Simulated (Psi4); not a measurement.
# CH2ClI (chloroiodomethane) at PBE/def2-SVPD (core potential)

What is the vertical ionisation energy of CH2ClI (chloroiodomethane) at PBE/def2-SVPD (core potential)? 

The results are computed with Psi4 1.11.

5 further runs of the same task are left out: 2 that didn't finish, 3 set aside as unsound or not needed.

## 1. The system as given

CH2ClI: 5 atoms, total charge 0, spin state singlet. As SMILES, `ClCI`. The coordinates come from a PBE0-D4/def2-TZVP relaxation.

Bond lengths: Cl1–C2 1.754 Å, C2–I3 2.135 Å, C2–H4 1.085 Å, C2–H5 1.085 Å. Angles: Cl1–C2–I3 113.9°, Cl1–C2–H4 109.1°, Cl1–C2–H5 109.1°, I3–C2–H4 106.6°, I3–C2–H5 106.6°, H4–C2–H5 111.6°.

## 2. Energy and gradient at PBE/def2-SVPD (core potential)

job.dat reads:

```
memory 2.2 GB

molecule system {
  0 1
  Cl    -1.482060     0.193760     0.868050
  C     -0.060630     0.102140    -0.155090
  I      1.553870    -1.000400     0.702870
  H      0.310770     1.105040    -0.335830
  H     -0.321930    -0.400540    -1.080000
  symmetry c1
  no_reorient
  no_com
}

set {
  basis                def2-SVPD
  puream               true
  e_convergence        1e-09
  d_convergence        1e-08
  scf_type             pk
  dft_radial_points    99
  dft_spherical_points 590
}

E, wfn = gradient("pbe", return_wfn=True)
oeprop(wfn, "DIPOLE", "LOWDIN_CHARGES", "MAYER_INDICES")
```

Command:

```sh
$ psi4 job.dat job.out -n 1
```

job.out:

```text
[...]
    !!!  WARNING: ECP capability is in beta. Please check occupations closely.  !!!
[...]
  Running in c1 symmetry.
[...]
  Nuclear repulsion =  160.591348916406702
[...]
  Multiplicity = 1
[...]
  Nalpha       = 25
  Nbeta        = 25
[...]
    Number of basis functions: 98
[...]
   @RKS iter   1:  -795.22198445141737   -4.40581e-01   1.52315e-02 DIIS/ADIIS
[...]
   @RKS iter  13:  -796.78099216418991   -1.47793e-12   7.43272e-09 DIIS
[...]
    Orbital Energies [Eh]
    ---------------------
    Doubly Occupied:
       1A   -100.670255     2A    -10.004661     3A     -9.201938
       4A     -7.033857     5A     -7.021942     6A     -7.021306
       7A     -6.620394     8A     -4.691868     9A     -4.675670
      10A     -4.675153    11A     -1.828458    12A     -1.823802
      13A     -1.823375    14A     -1.810201    15A     -1.810197
      16A     -0.814456    17A     -0.678419    18A     -0.587812
      19A     -0.442927    20A     -0.418555    21A     -0.379307
      22A     -0.283465    23A     -0.280688    24A     -0.241241
      25A     -0.238909
[...]
  @RKS Final Energy:  -796.78099216418991
   => Energetics <=
    Nuclear Repulsion Energy =            160.5913489164067016
    One-Electron Energy =               -1524.9471988938134928
    Two-Electron Energy =                 623.9099343011005203
    DFT Exchange-Correlation Energy =     -56.3350764878837111
    Empirical Dispersion Energy =           0.0000000000000000
    VV10 Nonlocal Energy =                  0.0000000000000000
    Total Energy =                       -796.7809921641899109
[...]
  -Total Gradient:
     Atom            X                  Y                   Z
    ------   -----------------  -----------------  -----------------
       1        0.010048557436    -0.001265393023    -0.005983790389
       2        0.000375027281     0.000968218079    -0.002270206410
       3       -0.009838611847     0.006284142413    -0.004348988049
       4       -0.003639463732    -0.010955363705     0.002363743905
       5        0.003053083506     0.004971535583     0.010234086191
[...]
 Multipole Moments:
 ------------------------------------------------------------------------------------
     Multipole            Electronic (a.u.)      Nuclear  (a.u.)        Total (a.u.)
 ------------------------------------------------------------------------------------
 L = 1.  Multiply by 2.5417464519 to convert [e a0] to [Debye]
 Dipole X            :        -24.9991001           25.0894969            0.0903968
 Dipole Y            :         38.7452835          -38.5480319            0.1972516
 Dipole Z            :        -57.1341335           56.6582033           -0.4759302
 Magnitude           :                                                    0.5230577
[...]
```

It took 29 s on 1 thread of AMD EPYC 7R43 (Zen 3), shared host; peak memory 1.1 GiB.

## 3. The doublet cation at the same level

job.in reads:

```
memory 2200 mb

molecule {
  1 2
  Cl    -1.482060     0.193760     0.868050
  C     -0.060630     0.102140    -0.155090
  I      1.553870    -1.000400     0.702870
  H      0.310770     1.105040    -0.335830
  H     -0.321930    -0.400540    -1.080000
  symmetry c1
  no_reorient
  no_com
}

set {
  basis def2-SVPD
  reference uks
  puream true
  e_convergence 1e-09
  d_convergence 1e-08
  scf_type pk
  dft_radial_points 99
  dft_spherical_points 590
  maxiter 100
}

gradient("pbe")
print_variables()
```

Command:

```sh
$ psi4 -i job.in -o job.out -n 1
```

job.out (excerpt; [...] marks lines left out):

```text
[...]
    !!!  WARNING: ECP capability is in beta. Please check occupations closely.  !!!
[...]
  Running in c1 symmetry.
[...]
  Nuclear repulsion =  160.591348916406702
[...]
  Multiplicity = 2
[...]
  Nalpha       = 25
  Nbeta        = 24
[...]
    Number of basis functions: 98
[...]
   @UKS iter   1:  -794.38934384309141    3.92059e-01   1.67459e-02 ADIIS/DIIS
[...]
   @UKS iter  24:  -796.42378693908643   -4.09273e-12   4.94723e-09 DIIS
[...]
   @S^2 Observed:                7.512280041E-01
[...]
  @UKS Final Energy:  -796.42378693908643
   => Energetics <=
    Nuclear Repulsion Energy =            160.5913489164067016
    One-Electron Energy =               -1512.8227794156141499
    Two-Electron Energy =                 611.8431149938478484
    DFT Exchange-Correlation Energy =     -56.0354714337269186
    Empirical Dispersion Energy =           0.0000000000000000
    VV10 Nonlocal Energy =                  0.0000000000000000
    Total Energy =                       -796.4237869390864262
[...]
 Multipole Moments:
 ------------------------------------------------------------------------------------
     Multipole            Electronic (a.u.)      Nuclear  (a.u.)        Total (a.u.)
 ------------------------------------------------------------------------------------
 L = 1.  Multiply by 2.5417464519 to convert [e a0] to [Debye]
 Dipole X            :        -23.7921919           25.0894969            1.2973050
 Dipole Y            :         37.6896120          -38.5480319           -0.8584199
 Dipole Z            :        -56.0244481           56.6582033            0.6337553
 Magnitude           :                                                    1.6797413
[...]
  -Total Gradient:
     Atom            X                  Y                   Z
    ------   -----------------  -----------------  -----------------
       1        0.000678937689    -0.002615487956     0.004714042148
       2        0.016081780515     0.007653069056    -0.029149733388
       3       -0.010334649427     0.004105381210     0.000480925919
       4       -0.008504152690    -0.017159926378     0.005752932926
       5        0.002076882288     0.008020024470     0.018196662475
[...]
```

Wall time 58 s (1 thread of AMD EPYC 7R43 (Zen 3), shared host); peak memory 1.1 GiB.

## 4. Results

At PBE/def2-SVPD (core potential):

| quantity | value |
| --- | --- |
| singlet CH2ClI: total energy | -796.78099 Eh |
| singlet CH2ClI: dipole moment | 1.33 D |
| singlet CH2ClI: HOMO energy | -6.50 eV |
| singlet CH2ClI: LUMO energy | -2.39 eV |
| singlet CH2ClI: HOMO–LUMO gap | 4.11 eV |
| singlet CH2ClI: largest force on an atom | 0.641 eV/Å |
| doublet cation: total energy | -796.42379 Eh |
| doublet cation: HOMO energy (highest over α and β) | -12.83 eV |
| doublet cation: LUMO energy (lowest over α and β) | -12.82 eV |
| doublet cation: ⟨S²⟩ | 0.751 |
| doublet cation: largest force on an atom | 1.757 eV/Å |
| vertical ionisation energy (to the doublet cation) | 9.720 eV |

**Reading.** The vertical ionisation energy comes to 9.72 eV (224 kcal/mol). The largest force (singlet CH2ClI) is 0.64 eV/Å: the shape isn't a stationary point for this species at this level. The negative HOMO energy of the first species, 6.50 eV, lies 3.22 eV below that difference.
